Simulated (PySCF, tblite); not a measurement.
**C₅H₄BrCl₂F: geometry, infrared bands and NMR shifts**

Wanted: the infrared bands and NMR shifts of C₅H₄BrCl₂F (`F[C@@H](C#CCCl)[C@H](Cl)Br`), by calculation.

Programs: tblite 0.8.0 and PySCF 2.14.0, with density-fitted response routines of our own. Each step states its level of theory. These are calculated values for one molecule in the gas phase, unless marked as measured. Atoms are numbered from 0 throughout.

## (1) The molecule as given

13 atoms, charge 0, multiplicity 1; geometry from: force field or distance geometry start.

Bonds of the start (Å): F0–C1 1.41, C1–C2 1.49, C2–C3 1.21, C3–C4 1.46, C4–Cl5 1.76, C1–C6 1.49, C6–Cl7 1.78, C6–Br8 1.91, C1–H9 1.12, C4–H10 1.13, C4–H11 1.12, C6–H12 1.14.

## (2) Optimising the geometry with GFN2-xTB

The job: settings as JSON, then the geometry in Å.

```
{"job": {"kind": "relax", "xc": "GFN2-xTB", "basis": "xTB"}, "charge": 0, "multiplicity": 1}
F     -1.030300    -2.203700     0.599900
C     -1.040200    -0.800900     0.682100
C      0.242100    -0.278500     0.143400
C      1.275500     0.176300    -0.304700
C      2.545800     0.683300    -0.803200
Cl     2.401600     2.405600    -1.160300
C     -2.108800    -0.254900    -0.209000
Cl    -1.844300    -0.713100    -1.907400
Br    -2.382900     1.629400    -0.056200
H     -1.162300    -0.511800     1.758600
H      2.812500     0.062300    -1.709000
H      3.359700     0.562300    -0.043700
H     -3.072900    -0.755600     0.130500
```

Command:

```bash
$ OMP_NUM_THREADS=1 python probes_run.py task.json out
```

The driver reads the jobs from task.json and runs them one after another.

Output:

```text
step      E/eV     max force
  0    -832.03293    2.518
  1    -832.17859    2.767
  2    -832.14319    4.043
  3    -832.25518    0.521
  4    -832.26720    0.297
  5    -832.28075    0.363
  6    -832.28542    0.205
  7    -832.29007    0.186
  8    -832.29260    0.155
  9    -832.29489    0.145
 10    -832.29644    0.109
 11    -832.29769    0.096
 12    -832.29873    0.088
 13    -832.29975    0.110
 14    -832.30062    0.107
 15    -832.30127    0.066
 16    -832.30172    0.055
 17    -832.30201    0.042
 18    -832.30220    0.046
 19    -832.30236    0.036
 20    -832.30251    0.043
 21    -832.30270    0.039
 22    -832.30291    0.060
 23    -832.30312    0.057
 24    -832.30328    0.033
 25    -832.30343    0.039
 26    -832.30358    0.047
 27    -832.30373    0.044
 28    -832.30387    0.038
 29    -832.30397    0.022
 30    -832.30404    0.021
 31    -832.30408    0.024
 32    -832.30412    0.018
 33    -832.30416    0.016
 34    -832.30419    0.013
 35    -832.30420    0.008
```

Along the way: (not every step is listed) (the energy doesn't fall at every step)

| step | energy from step 0 (eV) | largest force (eV/Å) |
| --- | --- | --- |
| 0 | 0.0000 | 2.5181 |
| 1 | -0.1457 | 2.7670 |
| 2 | -0.1103 | 4.0433 |
| 3 | -0.2223 | 0.5210 |
| 4 | -0.2343 | 0.2972 |
| 5 | -0.2478 | 0.3630 |
| 6 | -0.2525 | 0.2051 |
| 7 | -0.2571 | 0.1857 |
| 8 | -0.2597 | 0.1547 |
| 10 | -0.2635 | 0.1094 |
| 12 | -0.2658 | 0.0879 |
| 14 | -0.2677 | 0.1069 |
| 16 | -0.2688 | 0.0550 |
| 18 | -0.2693 | 0.0458 |
| 20 | -0.2696 | 0.0432 |
| 22 | -0.2700 | 0.0599 |
| 24 | -0.2704 | 0.0334 |
| 26 | -0.2707 | 0.0474 |
| 28 | -0.2709 | 0.0380 |
| 30 | -0.2711 | 0.0212 |
| 31 | -0.2712 | 0.0235 |
| 32 | -0.2712 | 0.0185 |
| 33 | -0.2712 | 0.0162 |
| 34 | -0.2713 | 0.0129 |
| 35 | -0.2713 | 0.0084 |

Distances of close pairs at the start and the end, largest changes first:

| bond | before (Å) | after (Å) | change (Å) |
| --- | --- | --- | --- |
| C6–H12 | 1.138 | 1.092 | -0.047 |
| C4–H10 | 1.130 | 1.091 | -0.039 |
| C4–Cl5 | 1.765 | 1.803 | +0.038 |
| C1–C6 | 1.495 | 1.532 | +0.037 |
| C6–Br8 | 1.910 | 1.945 | +0.035 |
| C1–C2 | 1.486 | 1.451 | -0.035 |
| C4–H11 | 1.120 | 1.091 | -0.029 |
| F0–C1 | 1.405 | 1.379 | -0.026 |

The end geometry stands in the next job.

## (3) Harmonic vibrations with GFN2-xTB

The job: settings as JSON, then the geometry in Å.

```
{"job": {"kind": "ir", "xc": "GFN2-xTB", "basis": "xTB"}, "charge": 0, "multiplicity": 1}
F     -1.016410    -2.152537     0.671270
C     -0.998946    -0.773605     0.653042
C      0.277228    -0.279013     0.171079
C      1.327905     0.089811    -0.274967
C      2.555758     0.629776    -0.790714
Cl     2.325625     2.378948    -1.162863
C     -2.158815    -0.296243    -0.226803
Cl    -1.871149    -0.688332    -1.937030
Br    -2.379099     1.619998     0.023764
H     -1.169376    -0.450036     1.691733
H      2.840314     0.133887    -1.719645
H      3.357404     0.556469    -0.054808
H     -3.094827    -0.768637     0.076966
```

Output:

```text
mode    cm-1     km/mol
  1     -11.6      1.24
  2      26.6      0.43
  3      53.2      2.01
  4     108.6      2.59
  5     132.6      2.58
  6     167.7      5.86
  7     194.2      3.35
  8     233.0      5.52
  9     283.7      9.77
 10     304.8      5.80
 11     422.5      5.20
 12     504.9      8.50
 13     560.7      5.94
 14     647.6      0.66
 15     670.5      3.83
 16     698.0      6.55
 17     817.6      3.34
 18     882.8      3.35
 19     990.6     26.44
 20    1004.1     53.79
 21    1098.8      0.89
 22    1146.0     42.99
 23    1160.2     24.07
 24    1171.8      4.43
 25    1205.0      1.10
 26    1246.6      5.88
 27    1287.8     23.56
 28    1391.6      5.89
 29    2395.4     18.76
 30    2873.3     15.90
 31    2953.4      1.34
 32    2964.0      0.24
 33    2966.6      0.53
```

Which atoms move in the most intense modes:

```
cm⁻¹  km/mol                                atoms
 284     9.8                    F0 36 %, Br8 25 %
 991    26.4            C1 39 %, C6 22 %, F0 15 %
1004    53.8  C1 51 %, F0 17 %, C6 12 %, H12 11 %
1146    43.0                             H12 83 %
1160    24.1                    H12 68 %, C6 14 %
1288    23.6                     C1 38 %, H9 28 %
2395    18.8                     C3 50 %, C2 49 %
2873    15.9                              H9 93 %
```

## (4) Shielding tensors: PBE0/pcSseg-1

Same as in step 3 but for these lines:

```diff
@@ -1,2 +1,2 @@
-{"job": {"kind": "ir", "xc": "GFN2-xTB", "basis": "xTB"}, "charge": 0, "multiplicity": 1}
+{"job": {"kind": "nmr", "xc": "PBE0", "basis": "pcSseg-1"}, "charge": 0, "multiplicity": 1}
 F     -1.016410    -2.152537     0.671270
```

With the program's defaults for keys left out, this is: GIAO PBE0/pcSseg-1 NMR shielding, non-relativistic, gas phase.

Output:

```text
coarse grid: 61056 points
cycle   1  E = -3785.8832876054  dE =  4.546e-02  |g| = 9.321e-01  |ddm| = 3.890e+00
cycle   2  E = -3785.7740545396  dE =  1.092e-01  |g| = 1.061e+00  |ddm| = 2.024e+00
cycle   3  E = -3785.9664452976  dE = -1.924e-01  |g| = 2.855e-01  |ddm| = 1.433e+00
cycle   4  E = -3785.9799023899  dE = -1.346e-02  |g| = 1.158e-01  |ddm| = 3.318e-01
cycle   5  E = -3785.9824819285  dE = -2.580e-03  |g| = 4.473e-02  |ddm| = 1.189e-01
cycle   6  E = -3785.9829233570  dE = -4.414e-04  |g| = 7.627e-03  |ddm| = 3.787e-02
cycle   7  E = -3785.9829356770  dE = -1.232e-05  |g| = 2.417e-03  |ddm| = 9.297e-03
cycle   8  E = -3785.9829369399  dE = -1.263e-06  |g| = 6.676e-04  |ddm| = 3.007e-03
final grid: 125704 points
cycle   9  E = -3785.9829528626  dE =  6.435e-08  |g| = 9.345e-04  |ddm| = 3.353e-03
cycle  10  E = -3785.9829526631  dE =  1.995e-07  |g| = 1.364e-03  |ddm| = 2.662e-03
cycle  11  E = -3785.9829530303  dE = -3.672e-07  |g| = 1.183e-04  |ddm| = 1.520e-03
cycle  12  E = -3785.9829530333  dE = -3.010e-09  |g| = 2.773e-05  |ddm| = 1.315e-04
cycle  13  E = -3785.9829530335  dE = -1.692e-10  |g| = 6.727e-06  |ddm| = 2.816e-05
converged SCF energy = -3785.9829530335

GIAO shielding tensors (ppm)
atom      isotropic    diamagn.    paramagn.     s11        s22        s33       span
  0 F      351.312     471.285    -119.973    301.424    361.659    390.853     89.430
  1 C       97.616     237.371    -139.755     70.343     84.104    138.400     68.057
  2 C       99.099     262.024    -162.925     23.344     25.409    248.543    225.199
  3 C       92.845     262.730    -169.885     -0.004     16.693    261.847    261.851
  4 C      149.884     248.847     -98.963    128.961    144.596    176.095     47.134
  5 Cl     799.220    1145.773    -346.553    559.496    741.422   1096.742    537.246
  6 C      100.933     247.081    -146.148     61.746    119.474    121.578     59.832
  7 Cl     706.394    1145.273    -438.879    481.156    626.623   1011.403    530.247
  8 Br    1915.518    3122.080   -1206.562   1156.046   1680.085   2910.424   1754.379
  9 H       26.022      26.760      -0.738     22.378     26.387     29.302      6.924
 10 H       27.334      27.288       0.047     21.527     26.694     33.782     12.255
 11 H       27.362      27.126       0.236     21.014     26.716     34.357     13.343
 12 H       25.521      28.126      -2.605     20.059     25.570     30.935     10.876
```

Run time: 41 s. Hardware: 1 thread of Arm Neoverse V2, shared host; peak memory 0.96 GiB.

The references, computed at this level on geometries of the same kind, shield at (ppm): ¹H TMS 31.72, ¹³C TMS 186.9, ¹⁹F CFCl3 170.9, ³⁵Cl HCl 950, ⁷⁹Br HBr 2622. Their shielding less the atom's gives the shift. The references are single molecules in the gas phase, so shifts against H2O, NH3, PH3, H3PO4 or CFCl3 are not on the usual liquid scales and can be off by tens of ppm.

| atoms | environment | σ (ppm) | δ (ppm) | δ scaled to CDCl3 |
| --- | --- | --- | --- | --- |
| C3 | alkyne carbon | 92.8 | 94.1 | 89.9 |
| C1 | propargylic sp3 CH bonded to F | 97.6 | 89.3 | 85.3 |
| C2 | alkyne carbon | 99.1 | 87.8 | 83.8 |
| C6 | sp3 CH bonded to Br and Cl | 100.9 | 86.0 | 67.2 |
| C4 | propargylic sp3 CH2 bonded to Cl | 149.9 | 37.0 | 34.2 |
| H12 | hydrogen on an sp3 CH bonded to Br and Cl | 25.52 | 6.20 | 5.95 |
| H9 | hydrogen on a propargylic sp3 CH bonded to F | 26.02 | 5.69 | 5.47 |
| H10 | hydrogen on a propargylic sp3 CH2 bonded to Cl | 27.33 | 4.38 | 4.24 |
| H11 | hydrogen on a propargylic sp3 CH2 bonded to Cl | 27.36 | 4.35 | 4.21 |
| F0 | fluorine on an sp3 carbon | 351.3 | -180.4 | – |
| Cl7 | chlorine bonded to C | 706 | 243 | – |
| Cl5 | chlorine bonded to C | 799 | 151 | – |
| Br8 | bromine bonded to C | 1916 | 707 | – |

The scaled column applies a straight-line fit of computed shieldings to shifts measured in CDCl3, with any fitted terms for Cl, Br or S neighbours, and one for carbons that bear F (root-mean-square error 0.16 ppm for H, 1.9 ppm for C).

Charges from the same density, by scheme (e):

```csv
atoms,Mulliken,IAO,Hirshfeld,ESP fit
F0,-0.30,-0.31,-0.10,-0.21
C1,0.24,0.17,0.06,0.50
C2,0.04,-0.06,-0.07,-0.45
C3,-0.09,-0.01,-0.04,0.34
C4,-0.21,-0.25,-0.01,-0.49
Cl5,-0.13,-0.09,-0.06,-0.08
C6,-0.23,-0.16,0.01,-0.69
Cl7,-0.02,-0.04,-0.04,0.07
Br8,-0.05,-0.01,-0.01,0.06
```

Mayer bond orders: F0–C1 0.91, C1–C2 1.01, C2–C3 2.54, C3–C4 1.11, C4–Cl5 1.04, C1–C6 0.96, C6–Cl7 1.03, C6–Br8 1.01.

## (5) Summary of results

| quantity | value |
| --- | --- |
| strongest single infrared mode (GFN2-xTB) | 1004 cm⁻¹, 54 km/mol |
| zero-point energy (GFN2-xTB) | 46.6 kcal/mol |
| ¹³C shifts against TMS (PBE0/pcSseg-1) | 94.1, 89.3, 87.8, 86.0, 37.0 ppm |
| ¹H shifts against TMS (PBE0/pcSseg-1) | 6.20, 5.69, 4.38, 4.35 ppm |
| ¹⁹F shifts against CFCl3 (PBE0/pcSseg-1) | -180.4 ppm |
| ³⁵Cl shifts against HCl (PBE0/pcSseg-1) | 243, 151 ppm |
| ⁷⁹Br shifts against HBr (PBE0/pcSseg-1) | 707 ppm |

What this shows: The optimisation took 35 steps and gained 0.271 eV; among the close pairs (by a distance rule), C6–H12 changed most, from 1.138 to 1.092 Å. The lowest mode is slightly imaginary (12i cm⁻¹), a soft motion within the noise of the Hessian, so the minimum is not strictly shown. The strongest single mode, at 1004 cm⁻¹, moves mainly C1. Unscaled tight-binding wavenumbers are off by several per cent, some by more. Its intensities can rank the bands wrongly. C6 stands next to heavy halogen, whose spin-orbit shielding this run leaves out, so the computed shift lies too far downfield, most of all for carbon beside Br or I. The most deshielded hydrogen is H12 (hydrogen on an sp3 CH bonded to Br and Cl), at 6.20 ppm: its carbon carries Br and Cl, hence the downfield position. At PBE0/pcSseg-1: The largest span, 1754 ppm, is at Br8, where the paramagnetic term is -1207 ppm. Spin-orbit coupling is left out, which matters for shieldings and couplings at and beside the heavy atoms.
